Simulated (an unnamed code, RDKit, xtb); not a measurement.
# Isomers of C7H7FO, a sample narrowed down, part 2 of 2

Which of a sample of isomers of C7H7FO is the most stable in the gas at 298.15 K, and what are its properties? The sample is small against all isomers, and the most stable one of this formula need not be in it.

xtb, the unnamed code and PySCF; isolated molecules.

### Step 6. Ranking at PBE0-D3(BJ)/def2-SVP

```
label     spin  r2SCAN-D4/def2-SVP (kcal/mol)  PBE0-D3(BJ)/def2-SVP, relaxed (kcal/mol)     time
c606a  singlet                            0.0                                       0.0  2.2 min
c203b  singlet                            2.4                                       2.8     80 s
c960a  singlet                            9.5                                       8.9     43 s
c911a  singlet                           10.3                                      10.3     53 s
c287c  singlet                           14.5                                      12.9     61 s
c363a  singlet                           15.7                                      15.3     42 s
```

c606a: Bond lengths: C1–C2 1.213 Å, C2–C3 1.427 Å, C3–C4 1.501 Å, C4–C5 1.505 Å, C3–C6 1.361 Å, C6–C7 1.475 Å, C6–F8 1.326 Å, C4–O9 1.213 Å, C1–H10 1.074 Å, C5–H11 1.101 Å, C5–H12 1.096 Å, C5–H13 1.101 Å, C7–H14 1.102 Å, C7–H15 1.094 Å, C7–H16 1.102 Å. Some angles: C1–C2–C3 179.0°, C2–C3–C4 118.9°, C2–C3–C6 118.5°, C4–C3–C6 122.6°, C3–C4–C5 115.9°, C3–C4–O9 123.1°, C5–C4–O9 121.0°, C3–C6–C7 130.1°, C3–C6–F8 117.4°, C7–C6–F8 112.4°.

c203b: Bond lengths: C1–C2 1.215 Å, C2–C3 1.427 Å, C3–C4 1.506 Å, C4–C5 1.507 Å, C3–C6 1.361 Å, C6–C7 1.480 Å, C6–F8 1.315 Å, C4–O9 1.208 Å, C1–H10 1.074 Å, C5–H11 1.101 Å, C5–H12 1.101 Å, C5–H13 1.096 Å, C7–H14 1.102 Å, C7–H15 1.102 Å, C7–H16 1.095 Å. Some angles: C1–C2–C3 178.5°, C2–C3–C4 119.0°, C2–C3–C6 118.9°, C4–C3–C6 122.1°, C3–C4–C5 116.0°, C3–C4–O9 122.2°, C5–C4–O9 121.8°, C3–C6–C7 127.0°, C3–C6–F8 120.6°, C7–C6–F8 112.4°.

c960a: Bond lengths: C1–C2 1.215 Å, C2–C3 1.426 Å, C3–C4 1.465 Å, C4–C5 1.333 Å, C3–C6 1.375 Å, C6–C7 1.487 Å, C4–F8 1.364 Å, C6–O9 1.330 Å, C1–H10 1.074 Å, C5–H11 1.090 Å, C5–H12 1.088 Å, C7–H13 1.101 Å, C7–H14 1.101 Å, C7–H15 1.095 Å, O9–H16 0.970 Å. Some angles: C1–C2–C3 178.0°, C2–C3–C4 115.8°, C2–C3–C6 119.9°, C4–C3–C6 124.4°, C3–C4–C5 128.6°, C3–C4–F8 113.9°, C5–C4–F8 117.5°, C3–C6–C7 123.6°, C3–C6–O9 124.7°, C7–C6–O9 111.8°.

c911a: Bond lengths: C1–C2 1.217 Å, C2–C3 1.425 Å, C3–C4 1.462 Å, C4–C5 1.335 Å, C3–C6 1.374 Å, C6–C7 1.492 Å, C4–F8 1.342 Å, C6–O9 1.333 Å, C1–H10 1.074 Å, C5–H11 1.090 Å, C5–H12 1.089 Å, C7–H13 1.099 Å, C7–H14 1.097 Å, C7–H15 1.098 Å, O9–H16 0.974 Å. Some angles: C1–C2–C3 176.5°, C2–C3–C4 118.0°, C2–C3–C6 116.5°, C4–C3–C6 125.5°, C3–C4–C5 127.0°, C3–C4–F8 114.1°, C5–C4–F8 118.9°, C3–C6–C7 127.3°, C3–C6–O9 120.4°, C7–C6–O9 112.3°.

### Step 7. Are they minima? Harmonic frequencies

The lowest few go on as finalists. In this search the thermal terms come from GFN2-xTB at its own nearest minimum. The first, c606a:

start.xyz

```xyz
16
c606a
C      0.752323     0.659264     2.498376
C     -0.153354     0.704510     1.691991
C     -1.201587     0.763397     0.725512
C     -0.858939     1.101638    -0.696589
C      0.596941     1.355381    -0.979344
C     -2.474922     0.510038     1.133185
C     -3.733939     0.499003     0.365584
F     -2.660518     0.221926     2.414060
O     -1.688629     1.171603    -1.578561
H      1.547886     0.616793     3.218912
H      1.200119     0.474357    -0.712089
H      0.715856     1.589856    -2.043596
H      0.969929     2.185935    -0.360836
H     -4.433691     1.223928     0.812431
H     -3.547470     0.741996    -0.684387
H     -4.200430    -0.495656     0.455008
```

The run is started by

```sh
$ xtb start.xyz --gfn 2 --ohess tight
```

The log of the run, shortened:

```text
* xtb version 6.7.1
[...]
          :  # basis functions                  43          :
[...]
          :  # electrons                        48          :
[...]
          :  Hamiltonian                  GFN2-xTB          :
[...]
          :  net charge                          0          :
          :  unpaired electrons                  0          :
[...]
   *** convergence criteria satisfied after 12 iterations ***
[...]
   *** GEOMETRY OPTIMIZATION CONVERGED AFTER 11 ITERATIONS ***
[...]
   *** convergence criteria satisfied after 3 iterations ***
[...]
         ::                     SUMMARY                     ::
         :::::::::::::::::::::::::::::::::::::::::::::::::::::
         :: total energy             -27.259281318567 Eh    ::
         :: gradient norm              0.000214548376 Eh/a0 ::
         :: HOMO-LUMO gap              2.987676224852 eV    ::
         ::.................................................::
         :: SCC energy               -27.666482158918 Eh    ::
         :: -> isotropic ES            0.040077979597 Eh    ::
         :: -> anisotropic ES         -0.000985995112 Eh    ::
         :: -> anisotropic XC          0.011213391188 Eh    ::
         :: -> dispersion             -0.011228224234 Eh    ::
         :: repulsion energy           0.407200840351 Eh    ::
         :: add. restraining           0.000000000000 Eh    ::
         :: total charge               0.000000000000 e     ::
         :::::::::::::::::::::::::::::::::::::::::::::::::::::
[...]
        24        2.0000           -0.4002965             -10.8926 (HOMO)
        25                         -0.2905016              -7.9049 (LUMO)
[...]
molecular dipole:
                 x           y           z       tot (Debye)
 q only:        0.339       0.029       0.085
   full:        0.460       0.013       0.239       1.318
molecular quadrupole (traceless):
[...]
          | TOTAL ENERGY              -27.259281318565 Eh   |
          | TOTAL ENTHALPY            -27.132089298794 Eh   |
          | TOTAL FREE ENERGY         -27.179488894740 Eh   |
          | GRADIENT NORM               0.000214565085 Eh/α |
[...]
```

### Step 8. Zero-point energy and free-energy terms

As xtb prints them, at 298.15 K, with its own treatment of low modes:

```
label                   SMILES     spin  lowest mode (cm⁻¹)  zero-point (kcal/mol)  G − E (kcal/mol)
c606a     C#C/C(C(C)=O)=C(/C)F  singlet                  15                   72.6              50.1
c203b     C#C/C(C(C)=O)=C(\C)F  singlet                  24                   72.7              50.3
c960a     C#C/C(C(=C)F)=C(\C)O  singlet                 49i                   72.6              51.2
c911a     C#C/C(C(=C)F)=C(/C)O  singlet                  37                   72.7              50.9
c287c  C#C[C@@H](C(=C)F)C(C)=O  singlet                  36                   72.6              50.3
c363a     C#C/C(C(=C)O)=C(\C)F  singlet                  25                   72.4              50.4
```

c960a keeps an imaginary mode, a small one that points to a nearly free motion; the harmonic terms are rough for it.

### Step 9. Last filter: a higher level

Each finalist gets a single point at CCSD(T)/def2-SVP + MP2/def2-TZVPP - MP2/def2-SVP.

c606a, CCSD(T)/def2-SVP:

input.yaml

```yaml
crystal:
  periodic: [false, false, false]
  atoms:
    - {symbol: C, position_ang: [0.752323, 0.659264, 2.498376]}
    - {symbol: C, position_ang: [-0.153354, 0.704510, 1.691991]}
    - {symbol: C, position_ang: [-1.201587, 0.763397, 0.725512]}
    - {symbol: C, position_ang: [-0.858939, 1.101638, -0.696589]}
    - {symbol: C, position_ang: [0.596941, 1.355381, -0.979344]}
    - {symbol: C, position_ang: [-2.474922, 0.510038, 1.133185]}
    - {symbol: C, position_ang: [-3.733939, 0.499003, 0.365584]}
    - {symbol: F, position_ang: [-2.660518, 0.221926, 2.414060]}
    - {symbol: O, position_ang: [-1.688629, 1.171603, -1.578561]}
    - {symbol: H, position_ang: [1.547886, 0.616793, 3.218912]}
    - {symbol: H, position_ang: [1.200119, 0.474357, -0.712089]}
    - {symbol: H, position_ang: [0.715856, 1.589856, -2.043596]}
    - {symbol: H, position_ang: [0.969929, 2.185935, -0.360836]}
    - {symbol: H, position_ang: [-4.433691, 1.223928, 0.812431]}
    - {symbol: H, position_ang: [-3.547470, 0.741996, -0.684387]}
    - {symbol: H, position_ang: [-4.200430, -0.495656, 0.455008]}
basis:
  gaussian: {orbitals: def2-SVP}
total_charge: 0
correlation: {method: ccsd_t, frozen_orbitals: {O: 1, C: 1, H: 0, F: 1}}
```

The run is started by

```sh
$ dft run input.yaml --threads 2 --pin off --max-ram 5220MiB --events-out events.jsonl --progress --plain --runs-dir runs
```

The log of the run, shortened:

```text
Warning: RAYON_NUM_THREADS=2 ignored (pool sized by the plan → 2); use --threads N
Functional definition: HF
  name "HF"
[...]
1645 factors; integrals over basis functions are off by at most 1.4e-3 eV
[...]
mean field -12055.50331793 eV, -443.0315754201 hartree, gradient 4.8e-6 eV, S^2 0.000000; 0 other end points of the search recorded, 0 dependent functions left out; unrestricted orbitals would lower it
9 core orbitals not correlated: weight in the atoms' cores, before any rotation towards them, 1.000 or more for the frozen orbitals, at most 0.000 for the correlated occupied ones
reference -12055.50331793 eV, -443.0315754201 hartree; 24, 24 occupied and 128, 128 virtual orbitals, 1645 factors
second order -34.84708126 eV of doubles, -0.00000000 eV of singles
cycle   1  -35.06587700 eV  change   -2.2e-1 eV  update   1.5e-1
[...]
cycle  10  -36.32354476 eV  change   -3.5e-5 eV  update   4.0e-5
perturbative correction -1.34753771 eV, -0.0495210976 hartree
Total energy: -12093.17440040 eV, -444.4159621668 hartree
```

It took 2.6 min on 2 threads of Arm Neoverse V1, shared host; peak memory 1.9 GiB.

### Step 10. c606a at MP2/def2-TZVPP

Edit input.yaml of step 9 so:

```diff
@@ -20,4 +20,6 @@
 basis:
-  gaussian: {orbitals: def2-SVP}
-total_charge: 0
-correlation: {method: ccsd_t, frozen_orbitals: {O: 1, C: 1, H: 0, F: 1}}
+  gaussian:
+    orbitals: def2-TZVPP
+correlation:
+  method: mp2
+  frozen_orbitals: {O: 1, C: 1, H: 0, F: 1}
```

The run is started by

```sh
$ dft run input.yaml --threads 2 --pin off --max-ram 5220MiB --events-out events.jsonl --progress --plain --runs-dir runs
```

The log of the run:

```text
Warning: RAYON_NUM_THREADS=2 ignored (pool sized by the plan → 2); use --threads N
[... 2 set-up lines as earlier in the session ...]
  exchange = exact_x
  correlation = 0
2309 factors; integrals over basis functions are off by at most 1.0e-3 eV
mean field evaluation 1: about -12062.4916 eV, gradient 5.1e1 eV
mean field evaluation 2: about -12063.0018 eV, gradient 5.1e1 eV
mean field evaluation 4: about -12069.2804 eV, gradient 7.5e0 eV
mean field evaluation 8: about -12069.4574 eV, gradient 8.7e-1 eV
mean field evaluation 16: about -12069.4616 eV, gradient 1.9e-6 eV
mean field -12069.46164943 eV, -443.5445346417 hartree, gradient 1.9e-6 eV, S^2 0.000000; 0 other end points of the search recorded, 0 dependent functions left out; unrestricted orbitals would lower it
9 core orbitals not correlated: weight in the atoms' cores, before any rotation towards them, 1.000 or more for the frozen orbitals, at most 0.000 for the correlated occupied ones
reference -12069.46164943 eV, -443.5445346417 hartree; 24, 24 occupied and 344, 344 virtual orbitals, 2309 factors
second order -43.17228805 eV of doubles, -0.00000000 eV of singles
Total energy: -12112.63393748 eV, -445.1310869642 hartree
```

Run time: 32 s. Hardware: 2 threads of Arm Neoverse V1, shared host; peak memory 1.5 GiB.

### Step 11. c203b at CCSD(T)/def2-SVP

input.yaml

```yaml
crystal:
  periodic: [false, false, false]
  atoms:
    - {symbol: C, position_ang: [-0.754167, -0.922120, -0.626397]}
    - {symbol: C, position_ang: [0.256536, -0.249102, -0.651184]}
    - {symbol: C, position_ang: [1.463322, 0.510795, -0.691242]}
    - {symbol: C, position_ang: [2.743220, -0.172252, -1.095932]}
    - {symbol: C, position_ang: [2.632680, -1.636061, -1.435380]}
    - {symbol: C, position_ang: [1.420472, 1.830386, -0.362596]}
    - {symbol: C, position_ang: [0.229493, 2.607757, 0.048027]}
    - {symbol: F, position_ang: [2.512946, 2.562776, -0.387887]}
    - {symbol: O, position_ang: [3.797518, 0.415330, -1.146323]}
    - {symbol: H, position_ang: [-1.647444, -1.518417, -0.604380]}
    - {symbol: H, position_ang: [2.237957, -2.203172, -0.578402]}
    - {symbol: H, position_ang: [1.924527, -1.788673, -2.264277]}
    - {symbol: H, position_ang: [3.625567, -2.010008, -1.711804]}
    - {symbol: H, position_ang: [0.086506, 3.452094, -0.645295]}
    - {symbol: H, position_ang: [0.399356, 3.036944, 1.048561]}
    - {symbol: H, position_ang: [-0.671926, 1.986293, 0.062347]}
basis:
  gaussian: {orbitals: def2-SVP}
correlation: {method: ccsd_t, frozen_orbitals: {O: 1, C: 1, H: 0, F: 1}}
```

The run is started by

```sh
$ dft run input.yaml --threads 2 --pin off --max-ram 5220MiB --events-out events.jsonl --progress --plain --runs-dir runs
```

The log of the run, shortened:

```text
Warning: RAYON_NUM_THREADS=2 ignored (pool sized by the plan → 2); use --threads N
[... 2 set-up lines as earlier in the session ...]
[...]
1650 factors; integrals over basis functions are off by at most 1.3e-3 eV
[...]
mean field -12055.40334326 eV, -443.0279014190 hartree, gradient 4.8e-6 eV, S^2 0.000000; 0 other end points of the search recorded, 0 dependent functions left out; unrestricted orbitals would lower it
9 core orbitals not correlated: weight in the atoms' cores, before any rotation towards them, 1.000 or more for the frozen orbitals, at most 0.000 for the correlated occupied ones
reference -12055.40334326 eV, -443.0279014190 hartree; 24, 24 occupied and 128, 128 virtual orbitals, 1650 factors
second order -34.84393659 eV of doubles, -0.00000000 eV of singles
cycle   1  -35.06509369 eV  change   -2.2e-1 eV  update   1.5e-1
[...]
cycle  10  -36.31943894 eV  change   -4.7e-5 eV  update   3.8e-5
perturbative correction -1.34328576 eV, -0.0493648412 hartree
Total energy: -12093.06606796 eV, -444.4119810230 hartree
```

Run time: 2.6 min. Hardware: 2 threads of Arm Neoverse V1, shared host; peak memory 1.9 GiB.

For c606a, c203b, c960a, c911a, c363a the log finds that unrestricted Hartree-Fock orbitals lie lower, a sign to watch the closed-shell reference there.

### Step 12. Putting it together

Energies in kcal/mol from c606a; G adds the thermal terms to the CCSD(T)/def2-SVP + MP2/def2-TZVPP - MP2/def2-SVP energy. The columns left of the relaxed level are at the tight-binding geometries.

```
label                   SMILES     spin  GFN2-xTB  HF/STO-3G  r2SCAN-D4/def2-SVP  PBE0-D3(BJ)/def2-SVP  HF/def2-SVP  MP2/def2-SVP  CCSD(T)/def2-SVP + MP2/def2-TZVPP - MP2/def2-SVP     G  share at equilibrium     T1
c606a     C#C/C(C(C)=O)=C(/C)F  singlet       0.0        0.0                 0.0                   0.0          0.0           0.0                                               0.0   0.0                98.0 %  0.015
c203b     C#C/C(C(C)=O)=C(\C)F  singlet       2.2       -0.1                 2.4                   2.8          2.3           2.4                                               2.1   2.3                 2.0 %  0.015
c287c  C#C[C@@H](C(=C)F)C(C)=O  singlet       9.7       13.3                14.5                  12.9          9.3          10.1                                               7.8   8.0               < 0.1 %  0.013
c960a     C#C/C(C(=C)F)=C(\C)O  singlet       6.7       16.8                 9.5                   8.9         11.5          11.0                                               7.7   8.8               < 0.1 %  0.014
c911a     C#C/C(C(=C)F)=C(/C)O  singlet       7.2       19.0                10.3                  10.3         13.3          12.5                                               8.7   9.5               < 0.1 %  0.014
c363a     C#C/C(C(=C)O)=C(\C)F  singlet      11.2       22.1                15.7                  15.3         18.5          16.7                                              12.0  12.3               < 0.1 %  0.013
```

Lowest found: c606a, `C#C/C(C(C)=O)=C(/C)F`, a singlet. Bond lengths: C1–C2 1.213 Å, C2–C3 1.427 Å, C3–C4 1.501 Å, C4–C5 1.505 Å, C3–C6 1.361 Å, C6–C7 1.475 Å, C6–F8 1.326 Å, C4–O9 1.213 Å, C1–H10 1.074 Å, C5–H11 1.101 Å, C5–H12 1.096 Å, C5–H13 1.101 Å, C7–H14 1.102 Å, C7–H15 1.094 Å, C7–H16 1.102 Å. Some angles: C1–C2–C3 179.0°, C2–C3–C4 118.9°, C2–C3–C6 118.5°, C4–C3–C6 122.6°, C3–C4–C5 115.9°, C3–C4–O9 123.1°, C5–C4–O9 121.0°, C3–C6–C7 130.1°, C3–C6–F8 117.4°, C7–C6–F8 112.4°.

```xyz
16

C     0.7523    0.6593    2.4984
C    -0.1534    0.7045    1.6920
C    -1.2016    0.7634    0.7255
C    -0.8589    1.1016   -0.6966
C     0.5969    1.3554   -0.9793
C    -2.4749    0.5100    1.1332
C    -3.7339    0.4990    0.3656
F    -2.6605    0.2219    2.4141
O    -1.6886    1.1716   -1.5786
H     1.5479    0.6168    3.2189
H     1.2001    0.4744   -0.7121
H     0.7159    1.5899   -2.0436
H     0.9699    2.1859   -0.3608
H    -4.4337    1.2239    0.8124
H    -3.5475    0.7420   -0.6844
H    -4.2004   -0.4957    0.4550
```

### Step 13. Results

This closing draws on all 2 parts.

| quantity | value |
| --- | --- |
| lowest structure found | C#C/C(C(C)=O)=C(/C)F, singlet |
| next finalist | C#C/C(C(C)=O)=C(\C)F, singlet, 2.3 kcal/mol higher in G |
| share at equilibrium, among the finalists | 98.0 % |
| funnel | 15 starts, 14 minima at GFN2-xTB from these starts (15 with those found later), 12 screening runs, 6 relaxed, 6 ranked |

**Reading.** `C#C/C(C(C)=O)=C(/C)F` comes out lowest. The next finalist is drawn with the same bonds. GFN2-xTB, HF/STO-3G, r2SCAN-D4/def2-SVP, PBE0-D3(BJ)/def2-SVP, HF/def2-SVP and MP2/def2-SVP already put its bonding pattern lowest among the structures in one piece. 3 minima inside the window were never screened. Lowest found is not proven lowest: the search is finite, and each finalist counts with one conformer. Only 8 drawn patterns were tried, so whole families of isomers are missing, and the result ranks only the part of this sample that was screened.
